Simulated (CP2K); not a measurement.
**Pade/SZV-MOLOPT-SR-GTH (core potential) run of NaBr (SMILES [Na][Br])**

What is the energy change on altering one bond length of NaBr at Pade/SZV-MOLOPT-SR-GTH (core potential)? 

Program for the calculation: CP2K 2026.2.

2 further runs of the same task are left out: 1 that didn't finish, 1 set aside as unsound or not needed.

### Step 1. The system as given

NaBr has 2 atoms, charge 0, and is taken as a singlet. As SMILES, `[Na][Br]`. Geometry: relaxed at PBE0-D4/def2-TZVP.

Bond lengths: Na1–Br2 2.507 Å.

### Step 2. The energy at Pade/SZV-MOLOPT-SR-GTH (core potential)

The input, calc.inp:

```
&GLOBAL
    PROJECT calc
    RUN_TYPE ENERGY
    PRINT_LEVEL MEDIUM
&END GLOBAL
&FORCE_EVAL
    METHOD QS
    &DFT
        BASIS_SET_FILE_NAME BASIS_MOLOPT
        POTENTIAL_FILE_NAME GTH_POTENTIALS
        &QS
            METHOD GPW
            EPS_DEFAULT 1.0E-10
        &END QS
        &MGRID
            CUTOFF 400
            REL_CUTOFF 50
            NGRIDS 4
        &END MGRID
        &POISSON
            PERIODIC NONE
            POISSON_SOLVER MULTIPOLE
        &END POISSON
        &SCF
            SCF_GUESS ATOMIC
            EPS_SCF 1.0E-06
            MAX_SCF 30
            &OT
                MINIMIZER CG
                PRECONDITIONER FULL_ALL
            &END OT
            &OUTER_SCF
                EPS_SCF 1.0E-06
                MAX_SCF 8
            &END OUTER_SCF
        &END SCF
        &XC
            &XC_FUNCTIONAL PADE
            &END XC_FUNCTIONAL
        &END XC
        &PRINT
            &MOMENTS
                PERIODIC F
                REFERENCE COM
                MAX_MOMENT 1
            &END MOMENTS
            &MO_CUBES
                NLUMO 3
                NHOMO -1
                WRITE_CUBE F
            &END MO_CUBES
            &HIRSHFELD OFF
            &END HIRSHFELD
        &END PRINT
    &END DFT
    &SUBSYS
        &CELL
            ABC 11.5 10.2 10.5
            PERIODIC NONE
        &END CELL
        &COORD
            Na     1.067110    -0.379380     0.537360
            Br    -1.067110     0.379380    -0.537360
        &END COORD
        &TOPOLOGY
            &CENTER_COORDINATES
            &END CENTER_COORDINATES
        &END TOPOLOGY
        &KIND Na
            BASIS_SET SZV-MOLOPT-SR-GTH-q9
            POTENTIAL GTH-PADE-q9
        &END KIND
        &KIND Br
            BASIS_SET SZV-MOLOPT-SR-GTH-q7
            POTENTIAL GTH-PADE-q7
        &END KIND
    &END SUBSYS
&END FORCE_EVAL
```

On the command line:

```console
$ OMP_NUM_THREADS=1 cp2k.psmp -i calc.inp -o calc.out
```

What it wrote, cut to the lines that bear on the results:

```text
CP2K| version string:                                       CP2K version 2026.2
[...]
 GLOBAL| Method name                                                        CP2K
[...]
 GLOBAL| Run type                                                         ENERGY
[...]
 DFT| Spin restricted Kohn-Sham (RKS) calculation                            RKS
 DFT| Multiplicity                                                             1
[...]
 DFT| Charge                                                                   0
[...]
 FUNCTIONAL| PADE:
 QS| Method:                                                                 GPW
[...]
 QS| Density cutoff [a.u.]:                                                200.0
[...]
 QS| Relative density cutoff [a.u.]:                                        25.0
[...]
                             - Atoms:                                          2
[...]
                             - Spherical basis functions:                      9
[...]
 Number of electrons:                                                         16
[...]
     1 OT CG       0.15E+00    0.4     0.18659995       -60.4978241321 -6.05E+01
[...]
    16 OT CG       0.20E+00    0.5     0.00000025       -61.1671445345 -7.76E-12
  *** SCF run converged in    16 steps ***
[...]
  Overlap energy of the core charge distribution:               0.00000000000000
  Self energy of the core charge distribution:               -154.58794589208523
  Core Hamiltonian energy:                                     40.31870151208133
  Hartree energy:                                              62.67995214261811
  Exchange-correlation energy:                                 -9.57785229712192
  Total energy:                                               -61.16714453450771
[...]
                     Mulliken Population Analysis
 #  Atom  Element  Kind  Atomic population                           Net charge
       1     Na       1          8.407997                              0.592003
       2     Br       2          7.592003                             -0.592003
 # Total charge                             16.000000                  0.000000
[...]
  Dipole moment [Debye]
    X=  0.6322622E+01 Y= -0.2248307E+01 Z=  0.3184239E+01  Total=      7.4276388
[...]
 HOMO - LUMO gap [eV] :    1.936906
 ENERGY| Total FORCE_EVAL ( QS ) energy [hartree]            -61.167144534507713
[...]
```

It took 14 s on 1 thread of Arm Neoverse V1, shared host; peak memory 0.83 GiB.

### Step 3. The distorted shape, same level

The input, run.inp:

```
&force_eval
    method QS
    &dft
        basis_set_file_name BASIS_MOLOPT
        potential_file_name GTH_POTENTIALS
        &qs
            method GPW
            eps_default 1.0E-10
        &end qs
        &mgrid
            cutoff 400
            rel_cutoff 50
            ngrids 4
        &end mgrid
        &poisson
            periodic NONE
            poisson_solver MULTIPOLE
        &end poisson
        &scf
            scf_guess ATOMIC
            eps_scf 1.0E-06
            max_scf 80
            added_mos 10
            &diagonalization
                algorithm STANDARD
            &end diagonalization
            &mixing
                method BROYDEN_MIXING
                alpha 0.4
                nbuffer 4
            &end mixing
        &end scf
        &xc
            &xc_functional PADE
            &end xc_functional
        &end xc
        &print
            &moments
                periodic F
                reference COM
                max_moment 1
            &end moments
            &mo ON
                energies T
                occupation_numbers T
                ndigits 6
                &each
                    qs_scf 0
                &end each
                add_last NUMERIC
            &end mo
            &hirshfeld OFF
            &end hirshfeld
        &end print
    &end dft
    &subsys
        &cell
            abc 11.9 10.3 10.6
            periodic NONE
        &end cell
        &coord
            Na     7.177183     4.713710     5.917968
            Br     4.722817     5.586290     4.682032
        &end coord
        &kind Na
            basis_set SZV-MOLOPT-SR-GTH-q9
            potential GTH-PADE-q9
        &end kind
        &kind Br
            basis_set SZV-MOLOPT-SR-GTH-q7
            potential GTH-PADE-q7
        &end kind
    &end subsys
&end force_eval
&global
    project run
    run_type ENERGY
    print_level MEDIUM
&end global
```

On the command line:

```console
$ OMP_NUM_THREADS=1 cp2k.psmp run.inp > run.out
```

What it wrote, cut to the lines that bear on the results:

```text
CP2K| version string:                                       CP2K version 2026.2
[...]
 GLOBAL| Method name                                                        CP2K
[...]
 GLOBAL| Run type                                                         ENERGY
[...]
 DFT| Spin restricted Kohn-Sham (RKS) calculation                            RKS
 DFT| Multiplicity                                                             1
[...]
 DFT| Charge                                                                   0
[...]
 FUNCTIONAL| PADE:
 QS| Method:                                                                 GPW
[...]
 QS| Density cutoff [a.u.]:                                                200.0
[...]
 QS| Relative density cutoff [a.u.]:                                        25.0
[...]
                             - Atoms:                                          2
[...]
                             - Spherical basis functions:                      9
[...]
 Number of electrons:                                                         16
[...]
     1 NoMix/Diag. 0.40E+00    0.4     0.97889971       -61.0930897546 -6.11E+01
[...]
    19 Broy./Diag. 0.40E+00    0.7     0.00000031       -61.1608851398  6.42E-06
  *** SCF run converged in    19 steps ***
[...]
  Overlap energy of the core charge distribution:               0.00000000000000
  Self energy of the core charge distribution:               -154.58794589208523
  Core Hamiltonian energy:                                     40.20096537007908
  Hartree energy:                                              62.76694322928980
  Exchange-correlation energy:                                 -9.54084784705698
  Total energy:                                               -61.16088513977333
[...]
                     Mulliken Population Analysis
 #  Atom  Element  Kind  Atomic population                           Net charge
       1     Na       1          8.466249                              0.533751
       2     Br       2          7.533751                             -0.533751
 # Total charge                             16.000000                  0.000000
[...]
  Dipole moment [Debye]
    X=  0.6687156E+01 Y= -0.2377512E+01 Z=  0.3367558E+01  Total=      7.8556389
 ENERGY| Total FORCE_EVAL ( QS ) energy [hartree]            -61.160885139773335
[...]
```

Run time: 14 s. Hardware: 1 thread of Arm Neoverse V1, shared host; peak memory 1.3 GiB.

### Step 4. Summary of results

At Pade/SZV-MOLOPT-SR-GTH (core potential):

```
                                                           quantity         value
                                          first shape: total energy  -61.16714 Eh
                                         first shape: dipole moment        7.43 D
                                           first shape: HOMO energy      -3.70 eV
                                           first shape: LUMO energy      -1.76 eV
                                         first shape: HOMO–LUMO gap       1.94 eV
                                      distorted shape: total energy  -61.16089 Eh
                                     distorted shape: dipole moment        7.86 D
                                       distorted shape: HOMO energy      -3.60 eV
                                       distorted shape: LUMO energy      -2.19 eV
                                     distorted shape: HOMO–LUMO gap       1.41 eV
energy change with the Na1–Br2 bond stretched from 2.507 to 2.883 Å      0.170 eV
```

With the Na1–Br2 bond stretched from 2.507 to 2.883 Å the energy rises by 0.17 eV (16.4 kJ/mol). The first shape isn't relaxed at this level, so the change isn't measured from a minimum. The minimal basis adds a large error of its own.
